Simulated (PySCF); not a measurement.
# NiH₄O₄: ligand-field states

Wanted: ligand-field states for NiH₄O₄.

Programs: PySCF 2.14.0, with routines of our own; each step states its level. All values are computed. Atoms count from 0.

## 1. The system as given

9 atoms, charge 0, states of the metal's open shell are computed; geometry from: model geometry, bond lengths from ionic radii.

## 2. Ligand-field states: state-averaged CASSCF

What the job is given:

```
{"job": {"kind": "lf", "basis": {"metal": "x2c-TZVPall", "ligand": "x2c-SVPall"}, "nevpt": true}, "charge": 0, "metal": "Ni", "open_shell": "d6"}
Ni     0.000000     0.000000     0.000000
O      0.975722     0.975722     0.975722
H      0.721806     1.853176     1.287491
O     -0.975722    -0.975722     0.975722
H     -0.721806    -1.853176     1.287491
O     -0.975722     0.975722    -0.975722
H     -1.853176     0.721806    -1.287491
O      0.975722    -0.975722    -0.975722
H      1.853176    -0.721806    -1.287491
```

Method: state-averaged CASSCF of the metal d shell, SC-NEVPT2 on the averaged canonical orbitals, state-interaction spin-orbit coupling.

Launch:

```console
$ OMP_NUM_THREADS=1 python lf_run.py task.json out
```

The driver reads the jobs from task.json and runs them one after another.

The log of the run:

```text
basis functions 124, electrons 64, active (6e, 5o)
stage 1: DIIS on the effective Fock matrix, level shift 0.30
cycle   1  E = -1812.9131323227  dE = -1.813e+03  max|g| = 3.488e+00
cycle   2  E = -1818.0935220767  dE = -5.180e+00  max|g| = 1.543e+00
cycle   3  E = -1820.1071597517  dE = -2.014e+00  max|g| = 9.599e-01
cycle   4  E = -1819.2751936877  dE =  8.320e-01  max|g| = 5.794e-01
cycle   5  E = -1819.6667267606  dE = -3.915e-01  max|g| = 3.038e-01
cycle   6  E = -1819.3926347389  dE =  2.741e-01  max|g| = 7.710e-01
cycle   7  E = -1819.9064607586  dE = -5.138e-01  max|g| = 2.531e-01
cycle   8  E = -1819.6057812077  dE =  3.007e-01  max|g| = 5.580e-01
cycle   9  E = -1819.5807325186  dE =  2.505e-02  max|g| = 6.232e-01
cycle  10  E = -1819.4361665504  dE =  1.446e-01  max|g| = 7.263e-01
cycle  11  E = -1819.3441140695  dE =  9.205e-02  max|g| = 7.830e-01
...
cycle  63  E = -1820.4383196267  dE = -4.656e-03  max|g| = 1.548e-02
cycle  64  E = -1820.4389693735  dE = -6.497e-04  max|g| = 7.948e-03
cycle  65  E = -1820.4391749088  dE = -2.055e-04  max|g| = 3.190e-03
cycle  66  E = -1820.4392287222  dE = -5.381e-05  max|g| = 1.424e-03
cycle  67  E = -1820.4392368276  dE = -8.105e-06  max|g| = 5.287e-04
cycle  68  E = -1820.4392383637  dE = -1.536e-06  max|g| = 3.926e-04
cycle  69  E = -1820.4392388436  dE = -4.798e-07  max|g| = 1.460e-04
cycle  70  E = -1820.4392388971  dE = -5.356e-08  max|g| = 5.429e-05
cycle  71  E = -1820.4392389055  dE = -8.357e-09  max|g| = 3.429e-05
cycle  72  E = -1820.4392389076  dE = -2.082e-09  max|g| = 1.367e-05
cycle  73  E = -1820.4392389079  dE = -3.279e-10  max|g| = 5.678e-06
converged average energy = -1820.4392389079

 mult deg   label        CASSCF/cm-1   NEVPT2/cm-1
   5   1   5B                  0.0           0.0
   3   1   3A               9306.0         163.2
   3   2   3E              11389.4        5604.9
   1   1   1B              19882.7        8021.1
   1   1   1B              17277.4        8780.7
   3   2   3E              16662.2        9792.1
   1   1   1A              19540.0       13198.8
   1   2   1E              20374.9       14073.7
   5   1   5A               2624.6       14759.7
   3   1   3A              17640.7       14991.1
   3   1   3B              18090.9       16683.7
   1   2   1E              24832.8       17525.3
   3   1   3B              22823.2       19929.6
   1   1   1A              25816.6       21781.6
   5   2   5E              11708.1       23236.0
   3   1   3A              24485.2       23380.9
   3   1   3B              20590.0       24344.0
   3   1   3A              20998.1       24545.3
   5   1   5B              12845.7       25909.1
   1   1   1A              29049.7       26280.7
   1   1   1B              29216.7       27114.1
   1   1   1A              32761.4       27329.9
   3   2   3E              22077.0       29447.4
   1   1   1B              27806.3       30076.5
   3   2   3E              27754.0       31474.5
   3   1   3B              26966.7       31494.8
   1   1   1A              35951.7       32136.7
   3   2   3E              29309.7       33033.9
   3   1   3A              28098.4       33122.1
   3   2   3E              30775.1       34120.9
   3   1   3B              33267.8       35203.0
   1   1   1B              35276.2       35417.9
   3   1   3B              31154.9       35554.4
   3   1   3A              29717.9       36317.5
   3   1   3B              36447.8       36717.3
   1   2   1E              31772.6       36955.5
   3   2   3E              34784.1       37676.6
   3   1   3A              35329.8       39713.7
   1   1   1A              48034.2       41624.2
   1   2   1E              38218.2       42233.6
   1   2   1E              43050.7       42308.8
   3   2   3E              37184.6       42853.7
   1   2   1E              45168.1       43393.2
   1   1   1B              45003.0       43563.7
   1   1   1B              43531.1       43675.3
   1   1   1A              42347.9       44146.8
   3   2   3E              42772.3       44289.7
   1   2   1E              47703.3       44376.9
   3   1   3A              38381.5       44992.9
   3   1   3A              39137.6       46480.4
   3   1   3B              39499.7       47903.5
   1   1   1B              41598.0       48492.8
   1   1   1A              43657.5       50482.5
   3   1   3B              57183.9       50773.0
   1   1   1A              50166.4       52563.6
   1   1   1B              50965.6       53469.8
   3   1   3A              55969.5       53797.8
   1   2   1E              54666.8       54759.6
   3   2   3E              55630.5       56544.2
   3   1   3A              58178.3       56880.0

spin-orbit levels / cm-1
      0.00  x1  5B 0.95 3A 0.03
      7.24  x1  5B 0.99
     50.01  x2  5B 0.98
     67.68  x1  5B 0.99
    197.67  x1  3A 0.96 5B 0.03
    209.30  x2  3A 0.98
   5420.02  x1  3E 0.96 1B 0.03
   5532.51  x1  3E 0.99
   5706.01  x1  3E 0.99
   5706.09  x1  3E 0.99
   5859.75  x1  3E 0.98
   5908.80  x1  3E 0.99
   7916.42  x1  1B 0.83 3E 0.14 3E 0.03
   8644.69  x1  1B 0.81 3E 0.17
   9877.80  x1  3E 0.99
   9877.85  x1  3E 0.99
   9881.22  x1  3E 0.87 1B 0.09 1B 0.04
   9970.90  x1  3E 0.97
  10014.79  x1  3E 0.82 1B 0.09 1B 0.08
  10078.89  x1  3E 1.00
  13309.24  x1  1A 0.96
  14006.24  x1  1E 0.89 3A 0.08
  14006.31  x1  1E 0.89 3A 0.08
  14728.34  x1  5A 0.77 3A 0.21
  14766.04  x2  5A 0.82 3A 0.15 1E 0.03
  14858.02  x1  5A 0.99
  14858.10  x1  5A 0.99
  15262.02  x2  3A 0.76 5A 0.17 1E 0.06
  15266.44  x1  3A 0.75 5A 0.22
  16702.86  x2  3B 0.90 1E 0.09
```

Wall time 14 s (1 thread of Intel Xeon Platinum 8559C, shared host); peak memory 0.3 GiB.

Warnings kept with the result: strongly covalent, metal-shell active space is small for this complex.

Key values:

```csv
quantity,value
spin-orbit constant ζ,541 cm⁻¹
```

Powder susceptibility:

```csv
T (K),χT (cm³ K/mol),μ(eff)
2,0.806,2.54
5,1.619,3.60
10,2.106,4.10
20,2.484,4.46
30,2.677,4.63
50,2.843,4.77
75,2.889,4.81
100,2.873,4.79
150,2.794,4.73
200,2.720,4.66
250,2.661,4.61
300,2.617,4.58
```

The fields below are evaluated on a grid from the run's orbitals.

The spin density lies nearest to Ni0 69 %; 4 O atoms about 7 % each.

## 3. Ligand-field states: state-averaged CASSCF (bond length × 0.92)

What the job is given:

```
{"job": {"kind": "lf", "basis": {"metal": "x2c-TZVPall", "ligand": "x2c-SVPall"}, "nevpt": true, "reuse": true}, "charge": 0, "metal": "Ni", "open_shell": "d6"}
Ni     0.000000     0.000000     0.000000
O      0.897664     0.897664     0.897664
H      0.643748     1.775119     1.209434
O     -0.897664    -0.897664     0.897664
H     -0.643748    -1.775119     1.209434
O     -0.897664     0.897664    -0.897664
H     -1.775119     0.643748    -1.209434
O      0.897664    -0.897664    -0.897664
H      1.775119    -0.643748    -1.209434
```

Method: state-averaged CASSCF of the metal d shell, SC-NEVPT2 on the averaged canonical orbitals, state-interaction spin-orbit coupling.

The log of the run:

```text
basis functions 124, electrons 64, active (6e, 5o)
start from the orbitals of the previous structure
stage 1: DIIS on the effective Fock matrix, level shift 0.30
cycle   1  E = -1815.3341792096  dE = -1.815e+03  max|g| = 9.552e+00
cycle   2  E = -1818.3578310138  dE = -3.024e+00  max|g| = 1.112e+00
cycle   3  E = -1818.3432914622  dE =  1.454e-02  max|g| = 1.991e+00
cycle   4  E = -1820.2423455568  dE = -1.899e+00  max|g| = 2.666e-01
cycle   5  E = -1820.2461696609  dE = -3.824e-03  max|g| = 2.299e-01
cycle   6  E = -1820.2536453231  dE = -7.476e-03  max|g| = 1.919e-01
cycle   7  E = -1819.9453974067  dE =  3.082e-01  max|g| = 4.411e-01
cycle   8  E = -1819.2695899336  dE =  6.758e-01  max|g| = 1.008e+00
cycle   9  E = -1818.5435717705  dE =  7.260e-01  max|g| = 1.431e+00
cycle  10  E = -1818.0281305313  dE =  5.154e-01  max|g| = 1.692e+00
cycle  11  E = -1817.7321740813  dE =  2.960e-01  max|g| = 1.828e+00
cycle  12  E = -1817.5421457037  dE =  1.900e-01  max|g| = 1.914e+00
cycle  13  E = -1817.4670908167  dE =  7.505e-02  max|g| = 1.921e+00
cycle  14  E = -1817.3805450578  dE =  8.655e-02  max|g| = 1.952e+00
cycle  15  E = -1817.2428146295  dE =  1.377e-01  max|g| = 2.038e+00
stage 2: quasi-Newton rotations from the point of smallest gradient
cycle  18  E = -1820.3078595610  dE = -5.421e-02  max|g| = 6.361e-02
cycle  19  E = -1820.3143472473  dE = -6.488e-03  max|g| = 5.774e-02
cycle  20  E = -1820.3199013890  dE = -5.554e-03  max|g| = 8.022e-03
cycle  21  E = -1820.3201366002  dE = -2.352e-04  max|g| = 5.230e-03
cycle  22  E = -1820.3201770223  dE = -4.042e-05  max|g| = 2.896e-03
cycle  23  E = -1820.3201941626  dE = -1.714e-05  max|g| = 4.933e-04
cycle  24  E = -1820.3201948268  dE = -6.642e-07  max|g| = 1.934e-04
cycle  25  E = -1820.3201949229  dE = -9.611e-08  max|g| = 3.908e-05
cycle  26  E = -1820.3201949294  dE = -6.563e-09  max|g| = 1.393e-05
cycle  27  E = -1820.3201949304  dE = -9.752e-10  max|g| = 3.777e-06
converged average energy = -1820.3201949304

 mult deg   label        CASSCF/cm-1   NEVPT2/cm-1
   3   1   3A                  0.0           0.0
   5   1   5B              -5540.7        1578.2
   3   2   3E               2781.8        5049.0
   1   1   1B               8171.2        8177.5
   1   1   1B              10806.3        8183.0
   3   2   3E              10783.4       11934.1
   1   1   1A              11205.3       12496.0
   1   2   1E              12382.2       13641.7
   5   1   5A               -240.4       15662.7
   3   1   3A              12274.8       16481.8
   3   1   3B              12987.9       17670.1
   1   2   1E              19060.2       19709.4
   3   1   3B              18547.3       21196.2
   1   1   1A              19303.7       21615.0
   3   1   3A              16832.1       22760.5
   3   1   3B              16987.3       25423.4
   5   2   5E              11972.4       26732.0
   1   1   1B              23576.1       27499.3
   3   1   3A              20480.7       27572.0
   1   1   1A              24591.5       28017.4
   5   1   5B              13784.7       30153.0
   1   1   1A              29349.4       30626.2
   3   2   3E              19276.8       31208.3
   1   1   1B              25114.8       32736.5
   3   2   3E              25824.9       32822.1
   3   1   3B              24469.3       33455.7
   3   1   3B              28866.2       33967.2
   1   1   1A              32486.4       34162.5
   3   1   3A              25402.9       35342.8
   3   2   3E              28297.1       35797.3
   3   2   3E              29215.6       37008.3
   1   1   1B              32065.0       38356.5
   1   2   1E              28762.1       38486.0
   3   1   3A              28524.2       39040.5
   3   1   3B              32493.3       40409.0
   1   1   1B              39852.0       40619.8
   3   2   3E              33570.0       42636.5
   1   2   1E              40004.1       44144.3
   3   1   3B              34942.6       44936.5
   1   2   1E              37790.3       45348.5
   3   1   3A              35113.7       45635.9
   1   1   1A              40142.2       46098.2
   3   2   3E              36957.9       46763.9
   3   2   3E              42159.1       46945.0
   1   2   1E              42832.8       47046.6
   1   2   1E              46685.1       48315.9
   1   1   1A              43298.8       48436.3
   3   1   3A              38356.7       49614.8
   3   1   3A              40657.3       49659.9
   1   1   1A              44032.5       50630.9
   3   1   3B              39953.2       52274.1
   1   1   1B              44004.6       52832.3
   1   1   1B              42250.2       53107.4
   3   1   3B              56965.6       56300.2
   1   1   1B              50470.6       58099.1
   1   2   1E              54115.2       58439.3
   1   1   1A              51763.7       59813.2
   3   1   3A              55526.0       60711.8
   1   1   1B              58203.0       60844.3
   3   1   3A              57691.1       61005.8

spin-orbit levels / cm-1
      0.00  x1  3A 0.99
     18.29  x2  3A 0.99
   1515.03  x1  5B 0.97
   1515.28  x1  5B 0.97
   1577.91  x2  5B 0.98
   1598.42  x1  5B 0.99
   4870.82  x1  3E 0.98
   4959.24  x1  3E 0.98
   5150.74  x1  3E 0.98
   5150.78  x1  3E 0.98
   5341.15  x1  3E 0.96
   5379.45  x1  3E 0.97
   8146.63  x1  1B 0.82 1B 0.12 3E 0.04
   8171.57  x1  1B 0.85 1B 0.13
  11811.10  x1  3E 0.70 1A 0.30
  11896.90  x1  3E 0.98
  11969.82  x1  3E 0.96 1B 0.04
  11991.49  x1  3E 0.99
  11991.53  x1  3E 0.99
  12162.69  x1  3E 1.00
  12855.65  x1  1A 0.70 3E 0.29
  13610.75  x1  1E 0.97
  13610.78  x1  1E 0.97
  15696.44  x1  5A 0.96 3A 0.04
  15705.74  x2  5A 0.97
  15734.15  x1  5A 1.00
  15734.18  x1  5A 1.00
  16609.16  x2  3A 0.95
  16614.44  x1  3A 0.95 5A 0.04
  17714.04  x2  3B 0.98
```

Wall time 6.9 s (1 thread of Intel Xeon Platinum 8559C, shared host); peak memory 0.3 GiB.

Warnings kept with the result: strongly covalent, metal-shell active space is small for this complex.

From this job:

```
             quantity     value
spin-orbit constant ζ  533 cm⁻¹
```

Powder susceptibility:

| T (K) | χT (cm³ K/mol) | μ(eff) |
| --- | --- | --- |
| 2 | 0.164 | 1.15 |
| 20 | 0.955 | 2.76 |
| 100 | 1.056 | 2.91 |
| 300 | 1.076 | 2.93 |

## 4. Ligand-field states: state-averaged CASSCF (bond length × 0.96)

What the job is given:

```
{"job": {"kind": "lf", "basis": {"metal": "x2c-TZVPall", "ligand": "x2c-SVPall"}, "nevpt": true, "reuse": true}, "charge": 0, "metal": "Ni", "open_shell": "d6"}
Ni     0.000000     0.000000     0.000000
O      0.936693     0.936693     0.936693
H      0.682777     1.814147     1.248463
O     -0.936693    -0.936693     0.936693
H     -0.682777    -1.814147     1.248463
O     -0.936693     0.936693    -0.936693
H     -1.814147     0.682777    -1.248463
O      0.936693    -0.936693    -0.936693
H      1.814147    -0.682777    -1.248463
```

Method: state-averaged CASSCF of the metal d shell, SC-NEVPT2 on the averaged canonical orbitals, state-interaction spin-orbit coupling.

The log of the run:

```text
basis functions 124, electrons 64, active (6e, 5o)
start from the orbitals of the previous structure
stage 1: DIIS on the effective Fock matrix, level shift 0.30
cycle   1  E = -1818.7641968343  dE = -1.819e+03  max|g| = 6.183e+00
cycle   2  E = -1820.3495426802  dE = -1.585e+00  max|g| = 3.796e-01
cycle   3  E = -1820.3781656186  dE = -2.862e-02  max|g| = 1.326e-01
cycle   4  E = -1820.2394844397  dE =  1.387e-01  max|g| = 3.144e-01
cycle   5  E = -1820.0998258973  dE =  1.397e-01  max|g| = 4.081e-01
cycle   6  E = -1819.8010415208  dE =  2.988e-01  max|g| = 6.513e-01
cycle   7  E = -1819.1718417274  dE =  6.292e-01  max|g| = 1.122e+00
cycle   8  E = -1818.6555989226  dE =  5.162e-01  max|g| = 1.331e+00
cycle   9  E = -1818.3419467827  dE =  3.137e-01  max|g| = 1.552e+00
cycle  10  E = -1818.1812226067  dE =  1.607e-01  max|g| = 1.703e+00
cycle  11  E = -1818.1229548648  dE =  5.827e-02  max|g| = 1.775e+00
cycle  12  E = -1818.1279819507  dE = -5.027e-03  max|g| = 1.824e+00
cycle  13  E = -1818.1772883602  dE = -4.931e-02  max|g| = 1.819e+00
cycle  14  E = -1818.4726702191  dE = -2.954e-01  max|g| = 1.276e+00
cycle  15  E = -1818.8049444075  dE = -3.323e-01  max|g| = 1.226e+00
stage 2: quasi-Newton rotations from the point of smallest gradient
cycle  18  E = -1820.3981067558  dE = -1.994e-02  max|g| = 3.938e-02
cycle  19  E = -1820.4008410182  dE = -2.734e-03  max|g| = 8.047e-03
cycle  20  E = -1820.4010042365  dE = -1.632e-04  max|g| = 1.499e-03
cycle  21  E = -1820.4010184934  dE = -1.426e-05  max|g| = 5.855e-04
cycle  22  E = -1820.4010200533  dE = -1.560e-06  max|g| = 2.433e-04
cycle  23  E = -1820.4010201758  dE = -1.226e-07  max|g| = 7.979e-05
cycle  24  E = -1820.4010202128  dE = -3.698e-08  max|g| = 4.731e-05
cycle  25  E = -1820.4010202190  dE = -6.193e-09  max|g| = 3.035e-05
cycle  26  E = -1820.4010202198  dE = -8.247e-10  max|g| = 3.636e-06
converged average energy = -1820.4010202198

 mult deg   label        CASSCF/cm-1   NEVPT2/cm-1
   3   1   3A                  0.0           0.0
   5   1   5B              -7657.7         269.9
   3   2   3E               2440.4        5228.6
   1   1   1B              10677.4        8098.4
   1   1   1B               8170.5        8477.9
   3   2   3E               8932.9       10509.5
   1   1   1A              10797.3       12800.2
   1   2   1E              11734.3       13783.2
   5   1   5A              -3668.8       14593.5
   3   1   3A              10187.1       15334.4
   3   1   3B              10738.9       16586.8
   1   2   1E              17185.2       18313.0
   3   1   3B              15869.6       20074.6
   1   1   1A              17920.8       21587.1
   3   1   3A              14185.4       23255.2
   5   2   5E               6746.7       24115.6
   3   1   3B              14020.8       24525.1
   3   1   3A              17576.1       24845.8
   1   1   1A              22073.5       26869.9
   5   1   5B               8175.3       27163.3
   1   1   1B              21021.5       28062.3
   1   1   1A              26220.7       28614.1
   1   1   1B              22285.5       29919.2
   3   2   3E              15891.7       29933.1
   3   2   3E              21991.5       31695.5
   3   1   3B              20888.6       32027.9
   1   1   1A              29323.7       32538.1
   3   2   3E              23810.1       33531.1
   3   1   3A              21966.4       33979.4
   3   1   3B              25421.2       34292.4
   3   2   3E              25157.9       35386.1
   1   1   1B              28829.8       36563.7
   3   1   3A              24204.5       37201.9
   1   2   1E              25492.6       37342.3
   3   1   3B              27887.9       37548.6
   3   2   3E              29169.7       39339.3
   3   1   3B              30483.1       39996.2
   3   1   3A              30200.3       42139.1
   1   1   1A              41108.1       42554.8
   1   2   1E              36836.2       42769.0
   1   2   1E              33055.6       43325.2
   1   1   1B              37512.2       44167.3
   3   2   3E              32001.8       44213.4
   1   1   1A              36523.0       44643.4
   1   2   1E              39200.5       44873.7
   3   2   3E              37463.8       45010.4
   1   2   1E              42169.7       45792.1
   1   1   1B              36435.6       46091.3
   3   1   3A              34588.7       46650.3
   3   1   3A              33450.0       47328.7
   3   1   3B              34634.9       49397.3
   1   1   1B              39388.5       49509.2
   1   1   1A              38613.1       52094.0
   3   1   3B              52145.9       53047.8
   1   1   1B              45764.1       55295.8
   1   1   1A              45724.3       55668.2
   1   2   1E              49385.2       56041.1
   3   1   3A              50724.5       56426.6
   1   1   1B              53742.3       58097.7
   3   1   3A              52852.1       58212.5

spin-orbit levels / cm-1
      0.00  x1  3A 0.97
     22.03  x2  3A 0.99
    247.17  x1  5B 0.98
    252.24  x1  5B 0.96
    298.20  x2  5B 0.98
    313.05  x1  5B 0.99
   5038.25  x1  3E 0.97
   5130.00  x1  3E 0.99
   5317.00  x1  3E 0.99
   5317.02  x1  3E 0.99
   5490.03  x1  3E 0.98
   5535.59  x1  3E 0.98
   8011.22  x1  1B 0.89 3E 0.09
   8420.59  x1  1B 0.93 3E 0.06
  10517.31  x1  3E 0.94 1B 0.05
  10574.75  x1  3E 0.99
  10574.77  x1  3E 0.99
  10622.55  x1  3E 0.95 1A 0.04
  10625.66  x1  3E 0.91 1B 0.08
  10762.36  x1  3E 1.00
  12940.75  x1  1A 0.95 3E 0.04
  13723.61  x1  1E 0.94 3A 0.04
  13723.62  x1  1E 0.94 3A 0.04
  14619.20  x1  5A 0.94 3A 0.05
  14634.20  x2  5A 0.95 3A 0.04
  14673.72  x1  5A 1.00
  14673.77  x1  5A 1.00
  15504.14  x1  3A 0.92 5A 0.05
  15504.70  x2  3A 0.92 5A 0.04 1E 0.03
  16633.63  x2  3B 0.96
```

It took 7 s on 1 thread of Intel Xeon Platinum 8559C, shared host; peak memory 0.3 GiB.

Warnings kept with the result: strongly covalent, metal-shell active space is small for this complex.

From this job:

```
             quantity     value
spin-orbit constant ζ  540 cm⁻¹
```

Powder susceptibility:

| T (K) | χT (cm³ K/mol) | μ(eff) |
| --- | --- | --- |
| 2 | 0.137 | 1.05 |
| 20 | 0.915 | 2.71 |
| 100 | 1.139 | 3.02 |
| 300 | 1.711 | 3.70 |

(Part 1 of 2 ends here.)
